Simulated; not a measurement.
# V2Cr: one candidate structure, part 2 of 2

Where does V2Cr go from the start given, cubic Laves (C15) type (Fd-3m, No. 227)?

DFT PBE, scalar-relativistic, plane waves, PAW. The steps go on from the part before.

## Step 4: Relaxing cell and atoms

Contents of input.yaml:

```yaml
crystal:
  lattice:
    - [0.0, 3.4161825722, 3.4161825722]
    - [3.4161825722, 0.0, 3.4161825722]
    - [3.4161825722, 3.4161825722, 0.0]
  atoms:
    - { symbol: V, position: [0.125, 0.125, 0.125] }
    - { symbol: V, position: [0.625, 0.125, 0.125] }
    - { symbol: V, position: [0.125, 0.125, 0.625] }
    - { symbol: V, position: [0.125, 0.625, 0.125] }
    - { symbol: Cr, position: [0.5, 0.5, 0.5] }
    - { symbol: Cr, position: [0.75, 0.75, 0.75] }
basis:
  ecutwfc: 420
kpoints:
  mp_grid: { grid: [10, 10, 10] }
hamiltonian:
  xc: pbe
scf:
  occupations: { method: gaussian, width: 0.1 }
output:
  forces: true
  stress: true
  eigenvalues: true
relax:
  adjacent_minimum: "off"
  f_tol: 0.01
  max_steps: 80
  cell: { stress_tol: 0.05 }
```

On the command line:

```sh
> dft run input.yaml --threads 1 --pin off --max-ram 2560MiB --backend cpu --events-out ev --progress --plain --runs-dir out
```

Standard output (excerpt; [...] marks lines left out):

```text
Warning: RAYON_NUM_THREADS=1 ignored (pool sized by the plan → 1); use --threads N
[...]
Pseudopotentials: kind: paw
Pseudopotential: V, paw, valence charge 13, recommended cutoff 420 eV (normal), V.paw
Pseudopotential: Cr, paw, valence charge 14, recommended cutoff 420 eV (normal), Cr.paw
Functional definition: PBE
[...]
Crystal: 6 atoms, lattice volume = 79.736 Å³
Basis set: ecut = 420 eV, 1471 PW (Γ), exchange–correlation on 72×72×72 points (8 copies of the dense FFT grid, shifted against one another)
Bands: 48, of which v1, the nominal top of the filled ones, is band 40 counted from 1 (39 counted from 0)
Symmetry: 48 space group operations
Space group: Fd-3m (ITA 227), of the structure as read, at distance tolerance 4.3e-5 Å
k-points: 47 of 1000
[...]
SCF iter   1: F=—  HF=-18403.537931 eV  |F-HF|=—  |Δ(HF+E_count)|=         —  Δρ=2.73e-2  dr2=9.76e-1  ethr=1.77e-3  ⟨swp⟩=5.4  Hψ=7542  notcnv=0
[...]
--- Stress (GPa, compression-positive) ---
       -0.017141       0.000000       0.000000
        0.000000      -0.017141       0.000000
        0.000000       0.000000      -0.017141
  P = ⅓ Tr σ = -0.0171 GPa (-0.171 kbar)
--- Band table (eV; the first three rows and the last of 47) ---
[...]
--- Relaxed structure (2 steps of the walk, 2 accepted, 1 SCFs on fresh bases) ---
  F+E_penalty+E_count = -18403.48709082 eV   max|allowed force component| = 1.947e-17 eV/Å   (the final SCF, on the basis selected at the relaxed cell)
  cell:  # Å, volume = 79.5908 Å³
    - [-9.553822561679231e-36, 3.4141111255148533, 3.4141111255148533]
    - [3.4141111255148533, 1.6321113542868685e-35, 3.4141111255148533]
    - [3.4141111255148533, 3.4141111255148533, 3.980759400699682e-37]
  atoms:
    - { symbol: V, position: [0.125, 0.125, 0.125] }
    - { symbol: V, position: [0.625, 0.125, 0.125] }
    - { symbol: V, position: [0.125, 0.125, 0.625] }
    - { symbol: V, position: [0.125, 0.625, 0.125] }
    - { symbol: Cr, position: [0.5, 0.5, 0.5] }
    - { symbol: Cr, position: [0.75, 0.75, 0.75] }
```

It took 32 s on 1 thread of Arm Neoverse V2, shared host; peak memory 0.46 GiB.

The steps of the relaxation:

| step | energy from step 1 (eV/cell) | largest force component (eV/Å) | pressure (GPa) | volume (Å³) |
| --- | --- | --- | --- | --- |
| 1 | 0.0000 | 0.0000 | -0.35 | 79.74 |
| 2 | -0.0003 | 0.0000 | -0.02 | 79.59 |
| 3 | -0.0002 | 0.0000 | -0.02 | 79.59 |

Step 1 is the start. Step 3 repeats the geometry before it on a plane-wave basis chosen anew for that cell, so its energy need not be comparable with the rows above.

Lengths and angles in the start's conventional setting:

|  | before | after | change |
| --- | --- | --- | --- |
| a (Å) | 6.832 | 6.828 | -0.1 % |
| b (Å) | 6.832 | 6.828 | -0.1 % |
| c (Å) | 6.832 | 6.828 | -0.1 % |
| volume (Å³/atom) | 13.29 | 13.27 | -0.2 % |
| shortest distance (Å) | 2.416 | 2.414 | -0.1 % |
| space group (0.01 Å) | Fd-3m | Fd-3m | same |

The run keeps the 48 symmetry operations of the start, so it could not have lowered the symmetry.

## Step 5: Variant: mp_grid.grid [8, 8, 8], hubbard.sites [{species: V, l: d, u_eff: 3.0}], hubbard.double_counting amf

Contents of input.yaml:

```yaml
crystal:
  lattice:
    - [0.0, 3.4141111255, 3.4141111255]
    - [3.4141111255, 0.0, 3.4141111255]
    - [3.4141111255, 3.4141111255, 0.0]
  atoms:
    - { symbol: V, position: [0.125, 0.125, 0.125] }
    - { symbol: V, position: [0.625, 0.125, 0.125] }
    - { symbol: V, position: [0.125, 0.125, 0.625] }
    - { symbol: V, position: [0.125, 0.625, 0.125] }
    - { symbol: Cr, position: [0.5, 0.5, 0.5] }
    - { symbol: Cr, position: [0.75, 0.75, 0.75] }
basis:
  ecutwfc: 420
kpoints:
  mp_grid: { grid: [8, 8, 8] }
hamiltonian:
  xc: pbe
  hubbard: { sites: [{ species: V, l: d, u_eff: 3.0 }], double_counting: amf }
scf:
  occupations: { method: gaussian, width: 0.1 }
output:
  forces: true
  eigenvalues: true
  stress: true
```

On the command line:

```sh
> dft run input.yaml --threads 1 --pin off --max-ram 2560MiB --backend cpu --events-out ev --progress --plain --runs-dir out
```

Standard output:

```text
Warning: RAYON_NUM_THREADS=1 ignored (pool sized by the plan → 1); use --threads N
V: projections on atomic orbitals take those of the free atom [Ne] 3s2 3p6 3d3 4s2, of charge +0.00 (hamiltonian.pseudopotentials.projection_atoms); the dataset's partial waves leave at most 5.8e-7 of an orbital's norm unspanned inside its sphere
Cr: projections on atomic orbitals take those of the free atom [Ne] 3s2 3p6 3d5 4s1, of charge +0.00 (hamiltonian.pseudopotentials.projection_atoms); the dataset's partial waves leave at most 7.0e-7 of an orbital's norm unspanned inside its sphere
[... 9 set-up lines as earlier in the session ...]
Crystal: 6 atoms, lattice volume = 79.591 Å³
Basis set: ecut = 420 eV, 1471 PW (Γ), exchange–correlation on 72×72×72 points (8 copies of the dense FFT grid, shifted against one another)
Bands: 48, of which v1, the nominal top of the filled ones, is band 40 counted from 1 (39 counted from 0)
[... 2 set-up lines as earlier in the session ...]
k-points: 29 of 512
[... 5 set-up lines as earlier in the session ...]
Initial density: superposition of atomic densities (chi_scale 0.1, normalization cell, long waves kept (reshape's long-wave potential 0.00 eV rms))
[... 2 set-up lines as earlier in the session ...]
SCF iter   1: F=—  HF=-18427.553220 eV  |F-HF|=—  |Δ(HF+E_count)|=         —  Δρ=4.17e-1  dr2=2.43e2  ethr=3.10e-3  ⟨swp⟩=5.7  Hψ=4835  notcnv=0
preconditioner: auto → Kerker (q_TF=auto, 2.731 Å⁻¹)  [metal: Δε(μ)=0.018 eV  Ē_g=3.869 eV  σ=0.100 eV  W_gap=0.10  n_scr=26 (ndim 8)  ℏωp=23.5 eV  f_vac=0.000  D(μ)=3.40/eV (n_scr^D=26)]
SCF iter   2: F=—  HF=-18448.518465 eV  |F-HF|=—  |Δ(HF+E_count)|=    2.10e1  Δρ=7.80e-1  dr2=6.26e2  ethr=3.10e-3  ⟨swp⟩=7.7  Hψ=6587  notcnv=0  defer=67  recentre
SCF iter   3: F=—  HF=-18407.646552 eV  |F-HF|=—  |Δ(HF+E_count)|=    4.09e1  Δρ=1.88e-1  dr2=4.50e1  ethr=3.10e-3  ⟨swp⟩=6.3  Hψ=5774  notcnv=0  defer=57
SCF iter   4: F=—  HF=-18405.456839 eV  |F-HF|=—  |Δ(HF+E_count)|=    2.19e0  Δρ=2.18e-1  dr2=5.43e1  ethr=3.10e-3  ⟨swp⟩=4.8  Hψ=3719  notcnv=0  defer=69
SCF iter   5: F=—  HF=-18403.622086 eV  |F-HF|=—  |Δ(HF+E_count)|=    1.83e0  Δρ=2.05e-2  dr2=2.25e-1  ethr=3.10e-3  ⟨swp⟩=4.7  Hψ=2609  notcnv=0  defer=34
SCF iter   6: F=—  HF=-18404.040950 eV  |F-HF|=—  |Δ(HF+E_count)|=   4.19e-1  Δρ=9.78e-2  dr2=1.11e1  ethr=2.81e-4  ⟨swp⟩=5.2  Hψ=3480  notcnv=0  defer=33
SCF iter   7: F=—  HF=-18403.791619 eV  |F-HF|=—  |Δ(HF+E_count)|=   2.49e-1  Δρ=6.16e-2  dr2=4.44e0  ethr=2.81e-4  ⟨swp⟩=3.8  Hψ=2168  notcnv=0  defer=25
SCF iter   8: F=—  HF=-18403.632552 eV  |F-HF|=—  |Δ(HF+E_count)|=   1.59e-1  Δρ=2.17e-2  dr2=5.40e-1  ethr=2.81e-4  ⟨swp⟩=3.7  Hψ=2142  notcnv=0  defer=24
SCF iter   9: F=—  HF=-18403.609551 eV  |F-HF|=—  |Δ(HF+E_count)|=   2.30e-2  Δρ=5.89e-3  dr2=3.52e-2  ethr=2.81e-4  ⟨swp⟩=2.7  Hψ=1730  notcnv=0  defer=24
SCF iter  10: F=—  HF=-18403.608469 eV  |F-HF|=—  |Δ(HF+E_count)|=   1.08e-3  Δρ=3.09e-3  dr2=1.00e-2  ethr=4.39e-5  ⟨swp⟩=1.4  Hψ=1470  notcnv=0  defer=24
SCF iter  11: F=—  HF=-18403.608015 eV  |F-HF|=—  |Δ(HF+E_count)|=   4.54e-4  Δρ=2.10e-4  dr2=5.21e-5  ethr=1.25e-5  ⟨swp⟩=2.1  Hψ=1692  notcnv=0  defer=24
SCF iter  12: F=—  HF=-18403.608019 eV  |F-HF|=—  |Δ(HF+E_count)|=   4.11e-6  Δρ=9.14e-5  dr2=6.90e-6  ethr=6.51e-8  ⟨swp⟩=2.8  Hψ=2749  notcnv=0  defer=24
SCF iter  13: F=—  HF=-18403.608017 eV  |F-HF|=—  |Δ(HF+E_count)|=   1.34e-6  Δρ=2.88e-5  dr2=1.08e-6  ethr=8.63e-9  ⟨swp⟩=2.0  Hψ=1849  notcnv=0  defer=24
SCF iter  14: F=-18403.608017 eV  HF=-18403.608017 eV  |F-HF|=2.35e-8  |Δ(HF+E_count)|=   8.03e-8  Δρ=5.87e-6  dr2=2.21e-8  ethr=1.25e-10  ⟨swp⟩=11.2  Hψ=6866  notcnv=0
SCF 1 converged in 14 iterations: F = -18403.608017 eV  dr2 = 2.21e-8
SCF converged after 14 iterations
Free energy (F): -18403.608017 eV
Harris-Foulkes:  -18403.608017 eV  (|F-HF|=2.35e-8)
Internal energy: -18403.580437 eV  (E = F + TS)
E sigma→0 (E₀):  -18403.594227 eV
Entropy (-TS):   -0.027581 eV (-4.597 meV/atom)
Fermi energy:    16.707461 eV
--- Per-component energies (eV) ---
  E_band       = -937.177129
  E_kinetic    = 2030.843204
  E_local      = -6277.458029  (includes V_loc(G=0)·N_el)
  E_nonlocal   = -25.822519
  E_hartree    = 2810.850747
  E_xc         = -801.208636
  E_vxc        = -1017.960560  (∫ρ·V_xc dr)
  E_hubbard    = -0.190485  (on-site DFT+U / exact-exchange correction)
  E_vhub       = -0.380962  (the Hubbard potential's part of the band-sum identity)
  E_paw        = -6839.984801  (= ΣΔE_a)
  E_vpaw       = -1268.093030  (= ΣTr[D̂ρ^β])
  E_aug_tail   = 0.001877  (compensation charges beyond the density's cutoff)
  E_ewald      = -9300.611795
  E_smearing   = -0.027581  (= −TS)
  E_closure    = 0.000000  (closes the sum)
  Σ components = -18403.608017   (vs F -18403.608017, Δ=0.00e0)
DFT+U double counting: amf (around mean field; hamiltonian.hubbard.double_counting)
--- Forces (eV/Å), atoms counted from 1 ---
  atom   1  V      0.00000000    -0.00000000     0.00000000
  atom   2  V      0.00000000    -0.00000000    -0.00000000
  atom   3  V      0.00000000     0.00000000    -0.00000000
  atom   4  V      0.00000000    -0.00000000    -0.00000000
  atom   5  Cr    -0.00000000     0.00000000     0.00000000
  atom   6  Cr    -0.00000000     0.00000000    -0.00000000
  max |Σ_I F_I| component: 1.39e-17 eV/Å
--- Stress (GPa, compression-positive) ---
        0.383973       0.000000       0.000000
        0.000000       0.383973       0.000000
       -0.000000       0.000000       0.383973
  P = ⅓ Tr σ = 0.3840 GPa (3.840 kbar)
--- Band table (eV; the first three rows and the last of 29) ---
  k-point 0: bands = ["-54.9873", "-54.9685", "-47.1986", "-46.8311", "-46.8311", "-46.8311", "-26.3170", "-26.3170", "-26.3170", "-26.2661", "-26.2661", "-26.2661", "-21.9873", "-21.2848", "-21.2848", "-21.2848", "-21.0746", "-21.0746", "-20.4522", "-20.4522", "-20.4522", "-20.1364", "-20.1364", "-20.1364", "9.9166", "12.4091", "13.6952", "13.6952", "13.6952", "14.4328", "14.4328", "14.4328", "15.2727", "15.2727", "15.4512", "15.4512", "16.0396", "16.0396", "16.0396", "16.9703", "16.9703", "16.9703", "17.1675", "17.1675", "19.1825", "19.1825", "19.1825", "19.6287"]
  k-point 1: bands = ["-54.9868", "-54.9689", "-47.1885", "-46.8417", "-46.8310", "-46.8310", "-26.3184", "-26.3184", "-26.3176", "-26.2651", "-26.2648", "-26.2648", "-21.9450", "-21.2736", "-21.2663", "-21.2663", "-21.0645", "-21.0645", "-20.4754", "-20.4754", "-20.4522", "-20.1986", "-20.1446", "-20.1446", "10.0967", "12.5277", "13.7372", "13.7484", "13.7484", "14.2576", "14.5028", "14.5028", "15.3272", "15.3272", "15.4974", "15.4974", "15.9793", "16.0084", "16.0084", "16.9663", "16.9663", "16.9837", "17.1498", "17.1498", "19.1293", "19.1527", "19.1527", "19.1644"]
  k-point 2: bands = ["-54.9853", "-54.9700", "-47.1612", "-46.8701", "-46.8309", "-46.8309", "-26.3216", "-26.3216", "-26.3176", "-26.2643", "-26.2620", "-26.2620", "-21.8376", "-21.2291", "-21.2247", "-21.2247", "-21.0246", "-21.0246", "-20.5464", "-20.5464", "-20.4521", "-20.3712", "-20.1616", "-20.1616", "10.6155", "12.7908", "13.8270", "13.8794", "13.8794", "13.9031", "14.7074", "14.7074", "15.4451", "15.4451", "15.5594", "15.5594", "15.7752", "15.9936", "15.9936", "16.9865", "16.9865", "17.0253", "17.0932", "17.0932", "18.2032", "18.9925", "18.9925", "19.1211"]
  k-point 28: bands = ["-54.9771", "-54.9771", "-47.0176", "-47.0176", "-46.8300", "-46.8300", "-26.3300", "-26.3300", "-26.2921", "-26.2921", "-26.2522", "-26.2522", "-21.3230", "-21.3230", "-21.0887", "-21.0887", "-20.8410", "-20.8410", "-20.8259", "-20.8259", "-20.5797", "-20.5797", "-20.2834", "-20.2834", "13.2083", "13.2083", "13.4563", "13.4563", "14.7574", "14.7574", "14.8493", "14.8493", "15.3222", "15.3222", "15.3816", "15.3816", "15.8363", "15.8363", "16.0846", "16.0846", "16.6545", "16.6545", "17.5971", "17.5971", "17.7191", "17.7191", "18.1406", "18.1406"]
Occupation matrices written to <dir>
```

It took 16 s on 1 thread of Arm Neoverse V2, shared host; peak memory 0.48 GiB.

```
    run     ending                                         energy change  pressure (GPa)  gap (eV)  force (eV/Å)  cycles  time
 step 4  converged                                                     0             0.0      0.00          0.00       -  32 s
variant  converged  -20.2 meV/atom (U changed: no physical gain or loss)             0.4      0.00          0.00      14  16 s
```

Changing the k-point mesh and Hubbard U moves the energy by -20.2 meV/atom, and the pressure goes from 0.0 to 0.4 GPa. The U term adds an energy of its own, so the shift says nothing about which run is better.

## Step 6: Results

The summary covers parts 1 to 2. Changes of volume or cell count from the first structure of part 1.

Formation energies count from the elements, computed with the same settings in runs not shown here.

```
                          quantity                                                                      value
               cell (conventional)  a = 6.828 Å, b = 6.828 Å, c = 6.828 Å, α = 90.00°, β = 90.00°, γ = 90.00°
                       space group                                                            Fd-3m (No. 227)
                            volume                                                              13.27 Å³/atom
                   gap on the mesh                                                               none (metal)
formation energy from the elements                                                             +0.279 eV/atom
```

What this shows: The space group stayed Fd-3m, and from the first guess the volume went from 12.62 to 13.27 Å³/atom. The formation energy of +0.28 eV/atom is positive, so the elements lie lower than this structure; another structure of the compound can lie lower. A spin-polarised run here lost its starting moments, which speaks against magnetism, though one start doesn't rule it out.
